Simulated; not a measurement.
# MgBe3: a trial structure relaxed, part 4 of 4

Aim: relax MgBe3 from this start, BiF3 (D0_3) type (Fm-3m, No. 225), and see where it ends.

DFT PBE, scalar-relativistic, plane waves, PAW. Earlier steps stand in the parts before.

## Step 10: The relaxation (the lower structure)

Input file input.yaml:

```yaml
crystal:
  lattice:
    - [3.1639370604, -1.8231167986, 0.0]
    - [3.1639370604, 1.8231167986, 0.0]
    - [-2.057777882, 0.0, 4.2984045556]
  atoms:
    - { symbol: Mg, position: [0.0, 0.0, 0.0] }
    - { symbol: Be, position: [0.5, 0.5, 0.5] }
    - { symbol: Be, position: [0.1878516738, 0.1878516738, 0.5647424606] }
    - { symbol: Be, position: [0.8121483262, 0.8121483262, 0.4352575394] }
basis:
  ecutwfc: 420
kpoints:
  mp_grid: { grid: [16, 16, 12] }
hamiltonian:
  xc: pbe
scf:
  occupations: { method: gaussian, width: 0.1 }
output:
  forces: true
  stress: true
  eigenvalues: true
relax:
  adjacent_minimum: "off"
  f_tol: 0.01
  max_steps: 80
  cell: { stress_tol: 0.05 }
```

The run is started by

```console
dft run input.yaml --threads 1 --pin off --max-ram 2560MiB --backend cpu --events-out ev --progress --plain --runs-dir out
```

Standard output:

```text
Warning: RAYON_NUM_THREADS=1 ignored (pool sized by the plan → 1); use --threads N
Engine: dft, x86_64-unknown-linux-gnu
Pseudopotentials: kind: paw
Pseudopotential: Mg, paw, valence charge 10, recommended cutoff 420 eV (normal), Mg.paw
Pseudopotential: Be, paw, valence charge 2, recommended cutoff 420 eV (normal), Be.paw
Functional definition: PBE
  parameter kappa = 0.804
  parameter beta = 0.06672455060314922
  exchange = pbe_x(kappa = kappa, mu = beta*pi^2/3)
  correlation = pbe_c(beta = beta)
Crystal: 4 atoms, lattice volume = 49.588 Å³
Basis set: ecut = 420 eV, 931 PW (Γ), exchange–correlation on 50×50×64 points (8 copies of the dense FFT grid, shifted against one another)
Bands: 12, of which v1, the nominal top of the filled ones, is band 8 counted from 1 (7 counted from 0)
Symmetry: 4 space group operations
Space group: C2/m (ITA 12), of the structure as read, at distance tolerance 3.7e-5 Å
k-points: 826 of 3072
Non-local potential: Mg, projectors of the file, l = 0: 3, l = 1: 2, l = 2: 1
Non-local potential: Be, projectors of the file, l = 0: 2, l = 1: 2, l = 2: 1
PAW form: soft (Blöchl's): semilocal exchange-correlation on the pseudo side does not see the compensation charge
PAW one-centre angular grid: Mg, 110 points (default); XC on 64 Gauss nodes
PAW one-centre angular grid: Be, 110 points (default); XC on 64 Gauss nodes
Initial density: superposition of atomic densities (neutral atoms: chi_scale 0, normalization atom), corrected by the library's trained network
Initial wavefunctions: pseudopotential atomic-orbital guess
Functional: x = pbe(κ = 0.804, μ = 0.2195149727645171), c = pbe(β = 0.06672455060314922)
SCF iter   1: F=—  HF=-2201.500791 eV  |F-HF|=—  |Δ(HF+E_count)|=         —  Δρ=1.82e-3  dr2=3.42e-3  ethr=1.77e-3  ⟨swp⟩=6.0  Hψ=61196  notcnv=0
preconditioner: auto → Kerker (q_TF=auto, 2.260 Å⁻¹)  [metal: Δε(μ)=0.006 eV  Ē_g=7.371 eV  σ=0.100 eV  W_gap=0.04  n_scr=14 (ndim 8)  ℏωp=14.9 eV  f_vac=0.000  D(μ)=0.57/eV (n_scr^D=0)]
SCF iter   2: F=—  HF=-2201.500256 eV  |F-HF|=—  |Δ(HF+E_count)|=   5.35e-4  Δρ=1.17e-3  dr2=1.48e-3  ethr=2.14e-5  ⟨swp⟩=1.0  Hψ=16534  notcnv=0
SCF iter   3: F=—  HF=-2201.499913 eV  |F-HF|=—  |Δ(HF+E_count)|=   3.43e-4  Δρ=3.14e-4  dr2=4.14e-5  ethr=9.28e-6  ⟨swp⟩=2.0  Hψ=12644  notcnv=0
SCF iter   4: F=—  HF=-2201.499817 eV  |F-HF|=—  |Δ(HF+E_count)|=   9.61e-5  Δρ=1.19e-4  dr2=9.30e-6  ethr=2.59e-7  ⟨swp⟩=2.0  Hψ=13200  notcnv=0
SCF iter   5: F=—  HF=-2201.499815 eV  |F-HF|=—  |Δ(HF+E_count)|=   1.50e-6  Δρ=4.25e-5  dr2=4.48e-7  ethr=5.81e-8  ⟨swp⟩=2.7  Hψ=17614  notcnv=0
SCF iter   6: F=-2201.499815 eV  HF=-2201.499815 eV  |F-HF|=3.76e-9  |Δ(HF+E_count)|=   3.25e-7  Δρ=3.83e-6  dr2=5.12e-9  ethr=6.25e-10  ⟨swp⟩=5.1  Hψ=45829  notcnv=0
SCF 1 converged in 6 iterations: F = -2201.499815 eV  dr2 = 5.12e-9
relax step   1: F+E_penalty+E_count = -2201.49981514 eV  Δ(F+E_penalty+E_count) = +0.000e0 eV  max|allowed force component| = 1.981e-2 eV/Å  Δτ_max = 0.0000 Å  P = -0.006 GPa  Ω = 49.588 Å³  (6 SCF iters, dr2 threshold 1.00e-7 eV, accepted)
Crystal: 4 atoms, lattice volume = 49.613 Å³
Basis set: ecut = 420 eV, 935 PW (Γ), exchange–correlation on 50×50×64 points (8 copies of the dense FFT grid, shifted against one another)
Initial density: handed on by an earlier stage of this run
Initial wavefunctions: those handed on with the density
iter 1 solved again at ethr=1.32e-7 eV; its pass at ethr=3.10e-3 eV (dr2=2.11e-5 eV) is discarded
SCF iter   1: F=—  HF=-2201.500364 eV  |F-HF|=—  |Δ(HF+E_count)|=         —  Δρ=1.99e-4  dr2=2.27e-5  ethr=1.32e-7  ⟨swp⟩=2.0  Hψ=73046  notcnv=0
preconditioner: auto → Kerker (q_TF=auto, 2.259 Å⁻¹)  [metal: Δε(μ)=0.008 eV  Ē_g=7.364 eV  σ=0.100 eV  W_gap=0.05  n_scr=14 (ndim 8)  ℏωp=14.9 eV  f_vac=0.000  D(μ)=0.58/eV (n_scr^D=0)]
SCF iter   2: F=—  HF=-2201.500291 eV  |F-HF|=—  |Δ(HF+E_count)|=   7.33e-5  Δρ=1.26e-4  dr2=9.46e-6  ethr=1.32e-7  ⟨swp⟩=1.0  Hψ=9912  notcnv=0
SCF iter   3: F=-2201.500290 eV  HF=-2201.500290 eV  |F-HF|=2.36e-8  |Δ(HF+E_count)|=   9.10e-7  Δρ=1.25e-5  dr2=1.16e-7  ethr=2.50e-9  ⟨swp⟩=3.7  Hψ=41040  notcnv=0
SCF 2 converged in 3 iterations: F = -2201.500290 eV  dr2 = 1.16e-7
relax step   2: F+E_penalty+E_count = -2201.50028963 eV  Δ(F+E_penalty+E_count) = -4.745e-4 eV  max|allowed force component| = 2.488e-3 eV/Å  Δτ_max = 0.0027 Å  P = -0.023 GPa  Ω = 49.613 Å³  energy of the carried Pulay correction = -2.957e-6 eV  (3 SCF iters, dr2 threshold 4.00e-7 eV, accepted)
Crystal: 4 atoms, lattice volume = 49.601 Å³
Basis set: ecut = 420 eV, 933 PW (Γ), exchange–correlation on 50×50×64 points (8 copies of the dense FFT grid, shifted against one another)
iter 1 solved again at ethr=6.46e-8 eV; its pass at ethr=3.10e-3 eV (dr2=1.03e-5 eV) is discarded
SCF iter   1: F=—  HF=-2201.500458 eV  |F-HF|=—  |Δ(HF+E_count)|=         —  Δρ=1.33e-4  dr2=1.06e-5  ethr=6.46e-8  ⟨swp⟩=2.0  Hψ=72953  notcnv=0
preconditioner: auto → Kerker (q_TF=auto, 2.259 Å⁻¹)  [metal: Δε(μ)=0.003 eV  Ē_g=7.365 eV  σ=0.100 eV  W_gap=0.02  n_scr=14 (ndim 8)  ℏωp=14.9 eV  f_vac=0.000  D(μ)=0.58/eV (n_scr^D=0)]
SCF iter   2: F=—  HF=-2201.500386 eV  |F-HF|=—  |Δ(HF+E_count)|=   7.24e-5  Δρ=8.68e-5  dr2=4.65e-6  ethr=6.46e-8  ⟨swp⟩=1.0  Hψ=9912  notcnv=0
SCF iter   3: F=—  HF=-2201.500386 eV  |F-HF|=—  |Δ(HF+E_count)|=   3.88e-7  Δρ=8.76e-6  dr2=5.24e-8  ethr=2.91e-8  ⟨swp⟩=2.2  Hψ=12073  notcnv=0
SCF iter   4: F=-2201.500386 eV  HF=-2201.500386 eV  |F-HF|=2.87e-10  |Δ(HF+E_count)|=   9.91e-9  Δρ=2.19e-6  dr2=2.82e-9  ethr=2.49e-10  ⟨swp⟩=4.0  Hψ=29833  notcnv=0
SCF 3 converged in 4 iterations: F = -2201.500386 eV  dr2 = 2.82e-9
relax step   3: F+E_penalty+E_count = -2201.50038558 eV  Δ(F+E_penalty+E_count) = -9.595e-5 eV  max|allowed force component| = 3.816e-3 eV/Å  Δτ_max = 0.0011 Å  P = -0.007 GPa  Ω = 49.601 Å³  energy of the carried Pulay correction = -1.589e-6 eV  (4 SCF iters, dr2 threshold 3.98e-8 eV, accepted)
Initial wavefunctions: pseudopotential atomic-orbital guess (no wavefunctions were taken with the density)
iter 1 solved again at ethr=4.28e-8 eV; its pass at ethr=3.10e-3 eV (dr2=6.85e-6 eV) is discarded
SCF iter   1: F=—  HF=-2201.500460 eV  |F-HF|=—  |Δ(HF+E_count)|=         —  Δρ=1.89e-5  dr2=7.82e-9  ethr=4.28e-8  ⟨swp⟩=3.0  Hψ=88607  notcnv=0
preconditioner: auto → Kerker (q_TF=auto, 2.259 Å⁻¹)  [metal: Δε(μ)=0.004 eV  Ē_g=7.365 eV  σ=0.100 eV  W_gap=0.02  n_scr=14 (ndim 8)  ℏωp=14.9 eV  f_vac=0.000  D(μ)=0.58/eV (n_scr^D=0)]
SCF iter   2: F=—  HF=-2201.500388 eV  |F-HF|=—  |Δ(HF+E_count)|=   7.13e-5  Δρ=9.62e-6  dr2=2.60e-9  ethr=4.89e-11  ⟨swp⟩=2.0  Hψ=16583  notcnv=0
SCF iter   3: F=—  HF=-2201.500389 eV  |F-HF|=—  |Δ(HF+E_count)|=   1.99e-7  Δρ=9.92e-7  dr2=2.43e-10  ethr=1.62e-11  ⟨swp⟩=2.5  Hψ=12963  notcnv=0
SCF iter   4: F=—  HF=-2201.500389 eV  |F-HF|=—  |Δ(HF+E_count)|=   1.00e-9  Δρ=4.79e-7  dr2=5.75e-11  ethr=1.52e-12  ⟨swp⟩=1.8  Hψ=14038  notcnv=0
SCF iter   5: F=-2201.500389 eV  HF=-2201.500389 eV  |F-HF|=4.55e-13  |Δ(HF+E_count)|=  3.16e-10  Δρ=7.53e-8  dr2=2.68e-12  ethr=1.00e-12  ⟨swp⟩=4.0  Hψ=29325  notcnv=0
SCF 4 converged in 5 iterations: F = -2201.500389 eV  dr2 = 2.68e-12
relax step   4: F+E_penalty+E_count = -2201.50038857 eV  Δ(F+E_penalty+E_count) = -2.997e-6 eV  max|allowed force component| = 3.812e-3 eV/Å  Δτ_max = 0.0000 Å  P = -0.007 GPa  Ω = 49.601 Å³  stress off target by 2.72e-2 GPa  SCF on the basis re-selected at this cell (its energy is not comparable with the rows above)  (5 SCF iters)
basis re-selected at this cell: Δ(F+E_penalty+E_count) = -2.997e-6 eV, ΔP = +0.000 GPa vs the last step (what re-selecting the basis moved, of the pressure what is left beyond the Pulay correction that the steps carried, after the strain that the cell walked since its last selection, with what the two solves' SCF thresholds leave and, on support functions, any second-order correction that the steps lacked; it is no measure of the basis error at this ecutwfc). This SCF's stress stands 2.72e-2 GPa from its target on what of the cell is left free (relax.cell.stress_tol is 5.00e-2 GPa) and its largest allowed force component is 3.81e-3 eV/Å (relax.f_tol is 1.00e-2 eV/Å): within both
SCF converged after 5 iterations
Free energy (F): -2201.500389 eV
Harris-Foulkes:  -2201.500389 eV  (|F-HF|=4.55e-13)
Internal energy: -2201.497471 eV  (E = F + TS)
E sigma→0 (E₀):  -2201.498930 eV
Entropy (-TS):   -0.002918 eV (-0.729 meV/atom)
Fermi energy:    5.795981 eV
--- Per-component energies (eV) ---
  E_band       = -342.373348
  E_kinetic    = 135.462025
  E_local      = -1725.834132  (includes V_loc(G=0)·N_el)
  E_nonlocal   = 109.630976
  E_hartree    = 634.202508
  E_xc         = -86.734273
  E_vxc        = -97.711690  (∫ρ·V_xc dr)
  E_paw        = -471.202752  (= ΣΔE_a)
  E_vpaw       = -32.325565  (= ΣTr[D̂ρ^β])
  E_aug_tail   = -0.000005  (compensation charges beyond the density's cutoff)
  E_ewald      = -797.021819
  E_smearing   = -0.002918  (= −TS)
  E_closure    = 0.000000  (closes the sum)
  Σ components = -2201.500389   (vs F -2201.500389, Δ=0.00e0)
--- Forces (eV/Å), atoms counted from 1 ---
  atom   1  Mg     0.00000000     0.00000000     0.00000000
  atom   2  Be     0.00000000     0.00000000     0.00000000
  atom   3  Be    -0.00381188     0.00000000    -0.00233259
  atom   4  Be     0.00381188    -0.00000000     0.00233259
  max |Σ_I F_I| component: 4.34e-19 eV/Å
--- Stress (GPa, compression-positive) ---
        0.021241      -0.000000      -0.015929
       -0.000000      -0.025420       0.000000
       -0.015929       0.000000      -0.015506
  P = ⅓ Tr σ = -0.0066 GPa (-0.066 kbar)
--- Band table (eV; the first three rows and the last of 826) ---
  k-point 0: bands = ["-69.9653", "-36.7262", "-36.7262", "-36.6992", "-2.8876", "3.2910", "5.7890", "7.7244", "7.7288", "7.8442", "7.8452", "13.6134"]
  k-point 1: bands = ["-69.9653", "-36.7262", "-36.7262", "-36.6992", "-2.8439", "2.8991", "6.2674", "7.6888", "7.6922", "7.8637", "7.8641", "13.6267"]
  k-point 2: bands = ["-69.9653", "-36.7263", "-36.7262", "-36.6992", "-2.7146", "2.1392", "7.2851", "7.6292", "7.6315", "7.8756", "7.8757", "13.6700"]
  k-point 825: bands = ["-69.9651", "-36.7311", "-36.7275", "-36.6986", "0.0293", "0.3209", "4.2494", "5.0001", "6.1178", "9.0658", "10.0601", "10.8811"]
--- Relaxed structure (3 steps of the walk, 3 accepted, 1 SCFs on fresh bases) ---
  F+E_penalty+E_count = -2201.50038857 eV   max|allowed force component| = 3.812e-3 eV/Å   (the final SCF, on the basis selected at the relaxed cell)
  cell:  # Å, volume = 49.6014 Å³
    - [3.1611290921824517, -1.8254444205475322, -0.01734889188111663]
    - [3.1611290921824517, 1.8254444205475322, -0.01734889188111663]
    - [-2.079521165665787, 0.0, 4.309283792352183]
  atoms:
    - { symbol: Mg, position: [8.56687531853458e-21, 8.56687531853458e-21, 1.1754943508222875e-38] }
    - { symbol: Be, position: [0.5, 0.5, 0.49999999999999994] }
    - { symbol: Be, position: [0.18810711476136202, 0.18810711476136202, 0.5642816672275036] }
    - { symbol: Be, position: [0.811892885238638, 0.811892885238638, 0.43571833277249633] }
```

Run time: 33 s. Hardware: 1 thread of AMD EPYC 9B45 (Zen 5), shared host; peak memory 0.81 GiB.

Relaxation path:

| step | E - E(step 1) (eV/cell) | largest force component (eV/Å) | pressure (GPa) | volume (Å³) |
| --- | --- | --- | --- | --- |
| 1 | 0.0000 | 0.0198 | -0.01 | 49.59 |
| 2 | -0.0005 | 0.0025 | -0.02 | 49.61 |
| 3 | -0.0006 | 0.0038 | -0.01 | 49.60 |
| 4 | -0.0006 | 0.0038 | -0.01 | 49.60 |

Step 1 is the start. Step 4 repeats the geometry before it on a plane-wave basis chosen anew for that cell, so its energy need not be comparable with the rows above.

Lengths and angles in the start's conventional setting:

|  | before | after | change |
| --- | --- | --- | --- |
| a (Å) | 6.328 | 6.322 | -0.1 % |
| b (Å) | 3.646 | 3.651 | +0.1 % |
| c (Å) | 4.766 | 4.785 | +0.4 % |
| β (°) | 115.58 | 116.07 | +0.4 % |
| volume (Å³/atom) | 12.40 | 12.40 | 0.0 % |
| shortest distance (Å) | 2.125 | 2.125 | 0.0 % |
| space group (0.01 Å) | C2/m | R-3m | changed |

The run keeps the 4 symmetry operations of the start, so it could not have lowered the symmetry.

## Step 11: Variant: mixing.algorithm anderson, mixing.beta 0.9, mixing.ndim 2

Input file input.yaml:

```yaml
crystal:
  lattice:
    - [3.1611290922, -1.8254444205, -0.0173488919]
    - [3.1611290922, 1.8254444205, -0.0173488919]
    - [-2.0795211657, 0.0, 4.3092837924]
  atoms:
    - { symbol: Mg, position: [0.0, 0.0, 0.0] }
    - { symbol: Be, position: [0.5, 0.5, 0.5] }
    - { symbol: Be, position: [0.1881071148, 0.1881071148, 0.5642816672] }
    - { symbol: Be, position: [0.8118928852, 0.8118928852, 0.4357183328] }
basis:
  ecutwfc: 420
kpoints:
  mp_grid: { grid: [16, 16, 12] }
hamiltonian:
  xc: pbe
scf:
  occupations: { method: gaussian, width: 0.1 }
  mixing: { algorithm: anderson, beta: 0.9, ndim: 2 }
output:
  forces: true
  eigenvalues: true
  stress: true
```

The run is started by

```console
dft run input.yaml --threads 1 --pin off --max-ram 2560MiB --backend cpu --events-out ev --progress --plain --runs-dir out
```

Standard output, shortened:

```text
Warning: RAYON_NUM_THREADS=1 ignored (pool sized by the plan → 1); use --threads N
[...]
[... 4 set-up lines as earlier in the session ...]
[...]
Crystal: 4 atoms, lattice volume = 49.601 Å³
[...]
  atom   3  Be    -0.00381299     0.00000000    -0.00240430
  atom   4  Be     0.00381299    -0.00000000     0.00240430
[...]
--- Stress (GPa, compression-positive) ---
        0.020792      -0.000000      -0.015936
       -0.000000      -0.025879       0.000000
       -0.015936       0.000000      -0.015649
  P = ⅓ Tr σ = -0.0069 GPa (-0.069 kbar)
--- Band table (eV; the first three rows and the last of 826) ---
  k-point 0: bands = ["-69.9650", "-36.7259", "-36.7259", "-36.6989", "-2.8877", "3.2910", "5.7890", "7.7243", "7.7287", "7.8441", "7.8451", "13.6134"]
[...]
```

Run time: 7.5 s. Hardware: 1 thread of AMD EPYC 9B45 (Zen 5), shared host; peak memory 0.73 GiB.

```
    run     ending  energy change  pressure (GPa)  gap (eV)  force (eV/Å)  cycles   time
step 10  converged              0             0.0      0.00          0.00       -   33 s
variant  converged   0.0 meV/atom             0.0      0.00          0.00       6  7.5 s
```

With the changed mixing the energy agrees within 0.5 meV/atom.

## Step 12: Results

What follows sums up all 4 parts.

Formation energies count from the elements, computed with the same settings in runs not shown here.

```
candidate                              start  space group at the end  atoms  volume (Å³/atom)  energy above the lowest (meV/atom)  gap on the mesh (eV)  formation energy (eV/atom)
       A'                 from a rattle test                    R-3m      4             12.40                                 0.0                  0.00                      +0.149
        A  BiF3 (D0_3) type (Fm-3m, No. 225)                   Fm-3m      4             11.01                               253.0                  0.00                      +0.402
```

What this shows: A' (R-3m) is lowest, 253 meV/atom under A. The ranking holds among these candidates alone. The lowest formation energy here, +0.15 eV/atom, is positive, so the elements lie lower than the structures tried; another structure of the compound can lie lower.
